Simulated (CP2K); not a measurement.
# H2 (hydrogen): MP2/aug-cc-pVTZ

What is the vertical singlet–triplet gap of H2 (hydrogen) at MP2/aug-cc-pVTZ? 

Program for the calculation: CP2K 2026.2.

4 further runs of the same task are left out: 2 that didn't finish, 2 set aside as unsound or not needed.

## 1. The molecule

H2 has 2 atoms, charge 0, and is taken as a singlet. As SMILES, `[H][H]`. The shape is that of a PBE0-D4/def2-TZVP optimisation.

Bond lengths: H1–H2 0.746 Å.

## 2. The energy at MP2/aug-cc-pVTZ

job.inp reads:

```
&GLOBAL
    PROJECT job
    RUN_TYPE ENERGY
    PRINT_LEVEL MEDIUM
&END GLOBAL

&FORCE_EVAL
    METHOD QUICKSTEP
    &DFT
        BASIS_SET_FILE_NAME ./aug_cc_pvtz.basis
        POTENTIAL_FILE_NAME POTENTIAL
        &QS
            METHOD GAPW
            EPS_DEFAULT 1.0E-10
        &END QS
        ! real-space grids
        &MGRID
            CUTOFF 280
            REL_CUTOFF 50
            NGRIDS 4
        &END MGRID
        ! cluster boundary conditions
        &POISSON
            PERIODIC NONE
            POISSON_SOLVER WAVELET
        &END POISSON
        &SCF
            SCF_GUESS ATOMIC
            EPS_SCF 1.0E-07
            MAX_SCF 80
            ADDED_MOS 10
            &DIAGONALIZATION
                ALGORITHM STANDARD
            &END DIAGONALIZATION
            &MIXING
                METHOD DIRECT_P_MIXING
                ALPHA 0.4
            &END MIXING
        &END SCF
        &XC
            &XC_FUNCTIONAL NONE
            &END XC_FUNCTIONAL
            &HF
                FRACTION 1
                &SCREENING
                    EPS_SCHWARZ 1.0E-10
                &END SCREENING
                &MEMORY
                    MAX_MEMORY 1050
                &END MEMORY
            &END HF
            &WF_CORRELATION
                &MP2
                    METHOD DIRECT_CANONICAL
                &END MP2
                MEMORY 900
            &END WF_CORRELATION
        &END XC
        ! extra output
        &PRINT
            &MOMENTS
                PERIODIC F
                REFERENCE COM
                MAX_MOMENT 1
            &END MOMENTS
            &MO ON
                ENERGIES T
                OCCUPATION_NUMBERS T
                NDIGITS 6
                &EACH
                    QS_SCF 0
                &END EACH
                ADD_LAST NUMERIC
            &END MO
            &LOWDIN ON
            &END LOWDIN
            &HIRSHFELD OFF
            &END HIRSHFELD
            &MO_MOLDEN ON
                NDIGITS 8
            &END MO_MOLDEN
        &END PRINT
    &END DFT
    ! structure
    &SUBSYS
        &CELL
            ABC 12.2 12.2 12.2
            PERIODIC NONE
        &END CELL
        &COORD
            SCALED T
            H    0.52617213   0.49186885   0.51356557
            H    0.47382787   0.50813115   0.48643443
        &END COORD
        &KIND H
            BASIS_SET aug-cc-pVTZ
            POTENTIAL ALL
            LEBEDEV_GRID 194
            RADIAL_GRID 100
        &END KIND
    &END SUBSYS
&END FORCE_EVAL
```

Command:

```
OMP_NUM_THREADS=1 cp2k.psmp job.inp > job.out
```

The log of the run (excerpt; [...] marks lines left out):

```text
CP2K| version string:                                       CP2K version 2026.2
[...]
 GLOBAL| Method name                                                        CP2K
[...]
 GLOBAL| Run type                                                         ENERGY
[...]
 DFT| Spin restricted Kohn-Sham (RKS) calculation                            RKS
 DFT| Multiplicity                                                             1
[...]
 DFT| Charge                                                                   0
[...]
 QS| Method:                                                                GAPW
[...]
 QS| Density cutoff [a.u.]:                                                140.0
[...]
 QS| Relative density cutoff [a.u.]:                                        25.0
[...]
                             - Atoms:                                          2
[...]
                             - Spherical basis functions:                     46
[...]
 Number of electrons:                                                          2
[...]
     1 P_Mix/Diag. 0.40E+00    1.1     1.16150637        -0.8529976931 -8.53E-01
[...]
    13 DIIS/Diag.  0.21E-07    0.6     0.00000001        -1.1329661628 -5.57E-14
  *** SCF run converged in    13 steps ***
[...]
  Overlap energy of the core charge distribution:               0.00000043911944
  Self energy of the core charge distribution:                 -2.82094791773878
  Core Hamiltonian energy:                                      0.96778238434633
  Hartree energy:                                               1.10052284847040
  Exchange-correlation energy:                                  0.00000000000000
  Hartree-Fock Exchange energy:                                -0.65662468577110
[...]
                     Mulliken Population Analysis
 #  Atom  Element  Kind  Atomic population                           Net charge
       1     H        1          1.000000                             -0.000000
       2     H        1          1.000000                              0.000000
 # Total charge                              2.000000                 -0.000000
[...]
  Dipole moment [Debye]
    X= -0.3456947E-10 Y= -0.1747451E-10 Z= -0.2719823E-10  Total=      0.0000000
[...]
 ENERGY| Total FORCE_EVAL ( QS ) energy [hartree]             -1.164977344453446
[...]
```

It took 9.6 s on 1 thread of Arm Neoverse V2, shared host; peak memory 0.72 GiB.

## 3. The triplet, same level

calc.inp reads:

```
&GLOBAL
  PROJECT calc
  RUN_TYPE ENERGY
  PRINT_LEVEL MEDIUM
&END GLOBAL

&FORCE_EVAL
  METHOD Quickstep
  &DFT
    BASIS_SET_FILE_NAME ./aug_cc_pvtz.basis
    POTENTIAL_FILE_NAME POTENTIAL
    MULTIPLICITY 3
    UKS T
    &QS
      METHOD GAPW
      EPS_DEFAULT 1.0E-10
    &END QS
    &MGRID
      CUTOFF 280
      REL_CUTOFF 50
      NGRIDS 4
    &END MGRID
    &POISSON
      PERIODIC NONE
      POISSON_SOLVER WAVELET
    &END POISSON
    &SCF
      SCF_GUESS ATOMIC
      EPS_SCF 1.0E-06
      MAX_SCF 50
      &OT
        MINIMIZER CG
        PRECONDITIONER FULL_ALL
      &END OT
      &OUTER_SCF
        EPS_SCF 1.0E-06
        MAX_SCF 5
      &END OUTER_SCF
    &END SCF
    &XC
      &XC_FUNCTIONAL NONE
      &END XC_FUNCTIONAL
      &HF
        FRACTION 1
        &SCREENING
          EPS_SCHWARZ 1.0E-10
        &END SCREENING
        &MEMORY
          MAX_MEMORY 1050
        &END MEMORY
      &END HF
      &WF_CORRELATION
        &MP2
          METHOD DIRECT_CANONICAL
        &END MP2
        MEMORY 900
      &END WF_CORRELATION
    &END XC
    &PRINT
      &MOMENTS
        PERIODIC F
        REFERENCE COM
        MAX_MOMENT 1
      &END MOMENTS
      &MO_CUBES
        NLUMO 3
        NHOMO -1
        WRITE_CUBE F
      &END MO_CUBES
      &LOWDIN ON
      &END LOWDIN
      &HIRSHFELD OFF
      &END HIRSHFELD
    &END PRINT
  &END DFT
  &SUBSYS
    &CELL
      ABC 12.2 12.2 12.2
      PERIODIC NONE
    &END CELL
    &COORD
      H      0.319300    -0.099200     0.165500
      H     -0.319300     0.099200    -0.165500
    &END COORD
    &TOPOLOGY
      &CENTER_COORDINATES
      &END CENTER_COORDINATES
    &END TOPOLOGY
    &KIND H
      BASIS_SET aug-cc-pVTZ
      POTENTIAL ALL
      LEBEDEV_GRID 194
      RADIAL_GRID 100
    &END KIND
  &END SUBSYS
&END FORCE_EVAL
```

Command:

```
OMP_NUM_THREADS=1 cp2k.psmp -i calc.inp -o calc.out
```

The log of the run (excerpt; [...] marks lines left out):

```text
CP2K| version string:                                       CP2K version 2026.2
[...]
 GLOBAL| Method name                                                        CP2K
[...]
 GLOBAL| Run type                                                         ENERGY
[...]
 DFT| Spin unrestricted (spin-polarized) Kohn-Sham calculation               UKS
 DFT| Multiplicity                                                             3
[...]
 DFT| Charge                                                                   0
[...]
 QS| Method:                                                                GAPW
[...]
 QS| Density cutoff [a.u.]:                                                140.0
[...]
 QS| Relative density cutoff [a.u.]:                                        25.0
[...]
                             - Atoms:                                          2
[...]
                             - Spherical basis functions:                     46
[...]
 Number of electrons:                                                          2
[...]
     1 OT CG       0.15E+00    1.2     0.06963920        -0.6172404563 -6.17E-01
[...]
     8 OT CG       0.72E+00    0.8     0.00000033        -0.7805077951 -4.09E-11
  *** SCF run converged in     8 steps ***
[...]
  Overlap energy of the core charge distribution:               0.00000043911867
  Self energy of the core charge distribution:                 -2.82094791773878
  Core Hamiltonian energy:                                      1.04265850394309
  Hartree energy:                                               1.34011595945857
  Exchange-correlation energy:                                  0.00000000000000
  Hartree-Fock Exchange energy:                                -0.62563179317803
[...]
                     Mulliken Population Analysis
 #  Atom  Element  Kind  Atomic population (alpha,beta) Net charge  Spin moment
       1     H        1         1.000002     0.000000    -0.000002     1.000002
       2     H        1         0.999998     0.000000     0.000002     0.999998
 # Total charge and spin        2.000000     0.000000     0.000000     2.000000
[...]
  Dipole moment [Debye]
    X= -0.1798105E-04 Y=  0.4008645E-05 Z= -0.8545245E-05  Total=      0.0000203
[...]
 HOMO - LUMO gap [eV] :   -3.850793
[...]
 ENERGY| Total FORCE_EVAL ( QS ) energy [hartree]             -0.784615381649586
[...]
```

It took 14 s on 1 thread of Arm Neoverse V2, shared host; peak memory 0.77 GiB.

## 4. Results

At MP2/aug-cc-pVTZ:

| quantity | value |
| --- | --- |
| singlet: total energy | -1.16498 Eh |
| singlet: dipole moment (of the density that the program reports) | 0.00 D |
| singlet: HOMO energy (Hartree–Fock orbitals) | -16.13 eV |
| singlet: LUMO energy (Hartree–Fock orbitals) | 1.43 eV |
| singlet: HOMO–LUMO gap (Hartree–Fock orbitals) | 17.56 eV |
| singlet: correlation energy | -32.0 mEh |
| triplet: total energy | -0.78462 Eh |
| triplet: dipole moment (of the density that the program reports) | 0.00 D |
| triplet: HOMO energy (Hartree–Fock orbitals) (highest over α and β) | -5.87 eV |
| triplet: correlation energy | -4.1 mEh |
| triplet: ⟨S²⟩ of the reference determinant | 2.000 |
| vertical energy of the triplet above the singlet | 10.350 eV |

At this shape the triplet lies 10.35 eV (999 kJ/mol) above the singlet.
